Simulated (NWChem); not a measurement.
Correlation energy of cyclopentadiene (C₅H₆)

SMILES: C1C=CCC=1
```xyz
11

C     -0.7350     0.0000    -0.9933
C     -1.1810     0.0000     0.2840
C      0.0000     0.0000     1.2165
C      1.1810     0.0000     0.2840
C      0.7350     0.0000    -0.9933
H     -1.3547     0.0000    -1.8923
H     -2.2214     0.0000     0.6124
H      0.0000    -0.8818     1.8865
H      0.0000     0.8818     1.8865
H      2.2214     0.0000     0.6124
H      1.3547     0.0000    -1.8923
```
Charge 0, spin multiplicity 1.

Program: NWChem. Structure: optimised with B3LYP/def2-SVP, a minimum by its harmonic frequencies. It is one conformer; others weren't searched.

Basis set: 3-21G. Each correlation energy counts from its own Hartree-Fock reference.

The correlated methods keep 5 core orbitals frozen. Coupled-cluster values serve here as a point of comparison, not as the truth.

### Question
For the correlation energy, MP2 gives -441.6 mHa and SCS-MP2 gives -440.3 mHa. What do CR-CCSD[T], CR-CCSD(T), CCSD give?

### Answer
CR-CCSD[T]: -498.5 mHa; CR-CCSD(T): -498.0 mHa; CCSD: -485.7 mHa.
